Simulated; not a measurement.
# Cs3NaB2: a trial structure relaxed, part 2 of 2

The task: take a trial cell of Cs3NaB2 to zero force and stress.

DFT PBE, scalar-relativistic, plane waves, PAW. Earlier steps stand in the parts before.

**4. Final relaxation**

The end of the coarse run is made exact in the group found at a tolerance of 0.06 Å and reduced to its primitive cell.

File input.yaml:

```yaml
crystal:
  lattice:
    - [8.9708599988, 0.0, 0.0]
    - [-4.4854299994, 7.7689926527, 0.0]
    - [0.0, 0.0, 4.1276879137]
  atoms:
    - { symbol: Cs, position: [0.5, 0.0, 0.5] }
    - { symbol: Cs, position: [0.5, 0.5, 0.5] }
    - { symbol: Cs, position: [0.0, 0.5, 0.5] }
    - { symbol: Na, position: [0.0, 0.0, 0.0] }
    - { symbol: B, position: [0.3333333333, 0.6666666667, 0.0] }
    - { symbol: B, position: [0.6666666667, 0.3333333333, 0.0] }
basis:
  ecutwfc: 420
kpoints:
  mp_grid: { grid: [6, 6, 10] }
hamiltonian:
  xc: pbe
scf:
  occupations: { method: gaussian, width: 0.1 }
output:
  forces: true
  stress: true
  eigenvalues: true
  write_density: true
  write_potential: true
  elf: true
  volumetric_format: npy
relax:
  adjacent_minimum: "off"
  f_tol: 0.01
  max_steps: 80
  cell: { stress_tol: 0.05 }
```

On the command line:

```sh
> dft run input.yaml --threads 1 --pin off --max-ram 2048MiB --backend cpu --events-out ev --progress --plain --runs-dir out
```

The log of the run, cut to the lines that bear on the results:

```text
Warning: RAYON_NUM_THREADS=1 ignored (pool sized by the plan → 1); use --threads N
[...]
Pseudopotentials: kind: paw
Pseudopotential: Cs, paw, valence charge 9, recommended cutoff 420 eV (normal), Cs.paw
Pseudopotential: Na, paw, valence charge 9, recommended cutoff 420 eV (normal), Na.paw
Pseudopotential: B, paw, valence charge 3, recommended cutoff 420 eV (normal), B.paw
Functional definition: PBE
[...]
Crystal: 6 atoms, lattice volume = 287.677 Å³
Basis set: ecut = 420 eV, 5611 PW (Γ), exchange–correlation on 120×120×60 points (8 copies of the dense FFT grid, shifted against one another)
Bands: 27, of which v1, the nominal top of the filled ones, is band 21 counted from 1 (20 counted from 0)
Symmetry: 24 space group operations
Space group: P6/mmm (ITA 191), of the structure as read, at distance tolerance 6.6e-5 Å
k-points: 42 of 360
[...]
  atom   6  B      0.00000000     0.00000000     0.00000000
[...]
--- Stress (GPa, compression-positive) ---
       -0.038554       0.000000       0.000000
        0.000000      -0.038554       0.000000
        0.000000       0.000000       0.030025
  P = ⅓ Tr σ = -0.0157 GPa (-0.157 kbar)
--- Band table (eV; the first three rows and the last of 42) ---
[... band rows left out ...]
[...]
--- Relaxed structure (1 steps of the walk, 1 accepted, 1 SCFs on fresh bases) ---
  F+E_penalty+E_count = -18802.30282764 eV   max|allowed force component| = 7.401e-17 eV/Å   (the final SCF, on the basis selected at the relaxed cell)
  cell:  # Å, volume = 287.6773 Å³
    - [8.970859998768569, 0.0, 0.0]
    - [-4.4854299993842845, 7.76899265272722, 0.0]
    - [0.0, 0.0, 4.1276879137]
  atoms:
    - { symbol: Cs, position: [0.5, 0.0, 0.5] }
    - { symbol: Cs, position: [0.5, 0.5, 0.5] }
    - { symbol: Cs, position: [0.0, 0.5, 0.5] }
    - { symbol: Na, position: [0.0, 0.0, 0.0] }
    - { symbol: B, position: [0.3333333333333333, 0.6666666666666667, 0.0] }
    - { symbol: B, position: [0.6666666666666667, 0.3333333333333333, 0.0] }
```

Wall time 25 s (1 thread of AMD EPYC 9R14 (Zen 4), shared host); peak memory 0.71 GiB.

Relaxation path:

| step | E - E(step 1) (eV/cell) | largest force component (eV/Å) | pressure (GPa) | volume (Å³) |
| --- | --- | --- | --- | --- |
| 1 | 0.0000 | 0.0000 | -0.02 | 287.68 |
| 2 | 0.0000 | 0.0000 | -0.02 | 287.68 |

Step 1 is the start. Step 2 repeats the geometry before it on a plane-wave basis chosen anew for that cell, so its energy need not be comparable with the rows above.

|  | before | after | change |
| --- | --- | --- | --- |
| a (Å) | 8.971 | 8.971 | 0.0 % |
| b (Å) | 8.971 | 8.971 | 0.0 % |
| c (Å) | 4.128 | 4.128 | 0.0 % |
| volume (Å³/atom) | 47.95 | 47.95 | 0.0 % |
| shortest distance (Å) | 3.311 | 3.311 | 0.0 % |
| space group (0.01 Å) | P6/mmm | P6/mmm | same |

Forces and stress were held to the start's 24 operations: a distortion of lower symmetry was not tested.

Density in a lattice plane of the grid's cell (edges 8.97 and 8.97 Å, at 0.000 of the third edge), which holds Na and B.

Values in e/Å³, 12 rows by 12 columns:
```
 0.80  0.03  0.02  0.01  0.02  0.04  0.04  0.02  0.01  0.02  0.03  0.58
 0.02  0.02  0.01  0.03  0.08  0.12  0.07  0.03  0.01  0.01  0.02  0.03
 0.01  0.01  0.03  0.12  0.43  0.43  0.12  0.03  0.01  0.01  0.01  0.02
 0.01  0.02  0.08  0.43  0.28  0.43  0.08  0.02  0.01  0.01  0.01  0.01
 0.02  0.04  0.12  0.43  0.43  0.12  0.04  0.02  0.02  0.03  0.03  0.02
 0.03  0.04  0.07  0.12  0.08  0.04  0.03  0.04  0.08  0.12  0.07  0.04
 0.02  0.02  0.03  0.03  0.02  0.02  0.04  0.12  0.43  0.43  0.12  0.04
 0.01  0.01  0.01  0.01  0.01  0.02  0.08  0.43  0.28  0.43  0.08  0.02
 0.01  0.02  0.01  0.01  0.01  0.03  0.12  0.43  0.43  0.12  0.03  0.01
 0.02  0.03  0.02  0.01  0.01  0.03  0.07  0.12  0.08  0.03  0.01  0.02
 0.80  0.58  0.03  0.02  0.01  0.02  0.04  0.04  0.02  0.01  0.02  0.03
20.72  0.80  0.02  0.01  0.01  0.02  0.03  0.02  0.01  0.01  0.02  0.80
```
Columns run along the first of these edges and rows up along the second, over one cell in 12 and 12 even steps from the bottom left corner. Atoms in the plane (fractional): Na at (0.00, 0.00), B at (0.33, 0.67), B at (0.67, 0.33).

ELF in the same plane.

Values, 12 rows by 12 columns:
```
0.45 0.04 0.40 0.13 0.06 0.06 0.06 0.06 0.13 0.41 0.04 0.46
0.11 0.40 0.23 0.32 0.55 0.65 0.54 0.31 0.22 0.41 0.10 0.04
0.26 0.13 0.32 0.79 0.85 0.86 0.79 0.32 0.13 0.26 0.41 0.41
0.04 0.06 0.55 0.85 0.02 0.85 0.55 0.06 0.04 0.13 0.22 0.13
0.02 0.06 0.65 0.86 0.85 0.64 0.06 0.02 0.06 0.32 0.31 0.06
0.02 0.06 0.54 0.79 0.55 0.06 0.02 0.06 0.55 0.79 0.54 0.06
0.02 0.06 0.31 0.32 0.06 0.02 0.06 0.64 0.85 0.86 0.65 0.06
0.04 0.13 0.22 0.13 0.04 0.06 0.55 0.85 0.02 0.85 0.55 0.06
0.26 0.41 0.41 0.26 0.13 0.32 0.79 0.86 0.85 0.79 0.32 0.13
0.11 0.04 0.10 0.41 0.22 0.31 0.54 0.65 0.55 0.32 0.23 0.40
0.45 0.46 0.04 0.41 0.13 0.06 0.06 0.06 0.06 0.13 0.40 0.04
0.15 0.45 0.11 0.26 0.04 0.02 0.02 0.02 0.04 0.26 0.11 0.45
```
Columns run along the first of these edges and rows up along the second, over one cell in 12 and 12 even steps from the bottom left corner. Atoms in the plane (fractional): Na at (0.00, 0.00), B at (0.33, 0.67), B at (0.67, 0.33).

Both are smooth fields of the valence electrons: close to the nuclei they are not physical.

Outside the cores ELF peaks at 0.89 beside B, off the lines to its neighbours, 0.9 Å from B; 0.81 between the atoms, 2.0 Å from Na.

**5. Changed: pseudopotentials.kind nc, ecutwfc left out**

input.yaml, as its differences from that of step 4:

```diff
@@ -12,4 +12,2 @@
     - { symbol: B, position: [0.6666666667, 0.3333333333, 0.0] }
-basis:
-  ecutwfc: 420
 kpoints:
@@ -18,2 +16,3 @@
   xc: pbe
+  pseudopotentials: { kind: nc }
 scf:
@@ -22,12 +21,3 @@
   forces: true
+  eigenvalues: true
   stress: true
-  eigenvalues: true
-  write_density: true
-  write_potential: true
-  elf: true
-  volumetric_format: npy
-relax:
-  adjacent_minimum: "off"
-  f_tol: 0.01
-  max_steps: 80
-  cell: { stress_tol: 0.05 }
```

On the command line:

```sh
> dft run input.yaml --threads 1 --pin off --max-ram 2048MiB --backend cpu --events-out ev --progress --plain --runs-dir out
```

The log of the run, cut to the lines that bear on the results:

```text
Warning: RAYON_NUM_THREADS=1 ignored (pool sized by the plan → 1); use --threads N
[...]
Pseudopotentials: kind: nc
Pseudopotential: Cs, nc, valence charge 9, recommended cutoff 680.284656 eV (normal), Cs.nc.paw
Pseudopotential: Na, nc, valence charge 9, recommended cutoff 1197.300995 eV (normal), Na.nc.paw
Pseudopotential: B, nc, valence charge 3, recommended cutoff 1116 eV (normal), B.nc.paw
Functional definition: PBE
[...]
Crystal: 6 atoms, lattice volume = 287.677 Å³
Basis set: ecut = 1197.300995 eV, 27053 PW (Γ), exchange–correlation on 216×216×96 points (8 copies of the dense FFT grid, shifted against one another)
Bands: 27, of which v1, the nominal top of the filled ones, is band 21 counted from 1 (20 counted from 0)
Symmetry: 24 space group operations
Space group: P6/mmm (ITA 191), of the structure as read, at distance tolerance 6.6e-5 Å
k-points: 42 of 360
[...]
SCF iter  10: F=-3305.025976 eV  HF=-3305.025976 eV  |F-HF|=3.06e-9  |Δ(HF+E_count)|=   3.89e-8  Δρ=1.57e-6  dr2=1.80e-8  ethr=2.38e-10  ⟨swp⟩=10.9  Hψ=5819  notcnv=0
[...]
SCF converged after 10 iterations
Free energy (F): -3305.025976 eV
[...]
E sigma→0 (E₀):  -3305.012452 eV
Entropy (-TS):   -0.027049 eV (-4.508 meV/atom)
Fermi energy:    3.198987 eV
[...]
--- Forces (eV/Å), atoms counted from 1 ---
  atom   1  Cs     0.00000000     0.00000000     0.00000000
  atom   2  Cs    -0.00000000     0.00000000     0.00000000
  atom   3  Cs     0.00000000     0.00000000     0.00000000
  atom   4  Na    -0.00000000     0.00000000     0.00000000
  atom   5  B     -0.00000000    -0.00000000     0.00000000
  atom   6  B     -0.00000000     0.00000000     0.00000000
[...]
--- Stress (GPa, compression-positive) ---
       -0.033673       0.000000       0.000000
        0.000000      -0.033673       0.000000
        0.000000       0.000000       0.034553
  P = ⅓ Tr σ = -0.0109 GPa (-0.109 kbar)
--- Band table (eV; the first three rows and the last of 42) ---
[... band rows left out ...]
[...]
```

Run time: 47 s. Hardware: 1 thread of AMD EPYC 9R14 (Zen 4), shared host; peak memory 1.5 GiB.

```
    run     ending   energy change  pressure (GPa)  gap (eV)  force (eV/Å)  cycles  time
 step 4  converged               -             0.0      0.00          0.00       -  25 s
variant  converged  not comparable             0.0      0.00          0.00      10  47 s
```

A change of potentials puts the total energy on another scale; pressure, gap, moments and forces, where computed, barely move.

**6. Results**

What follows sums up all 2 parts. Changes of volume or cell count from the first structure of part 1.

| quantity | value |
| --- | --- |
| symmetry at the end (tolerance 0.05 Å) | space group P6/mmm (No. 191) |
| conventional cell | a = 8.971 Å, b = 8.971 Å, c = 4.128 Å, α = 90.00°, β = 90.00°, γ = 120.00° |
| volume | 47.95 Å³/atom |
| energy over the elements | +1.37 eV/atom |
| gap on the mesh | none (metal) |

What this shows: The space group P6/mmm (No. 191) is kept, and the volume per atom grows by 54.9 % from the first guess. With a positive formation energy it can't be a ground state. No finished test with a distortion of lower symmetry is shown, so the end may be a saddle point.
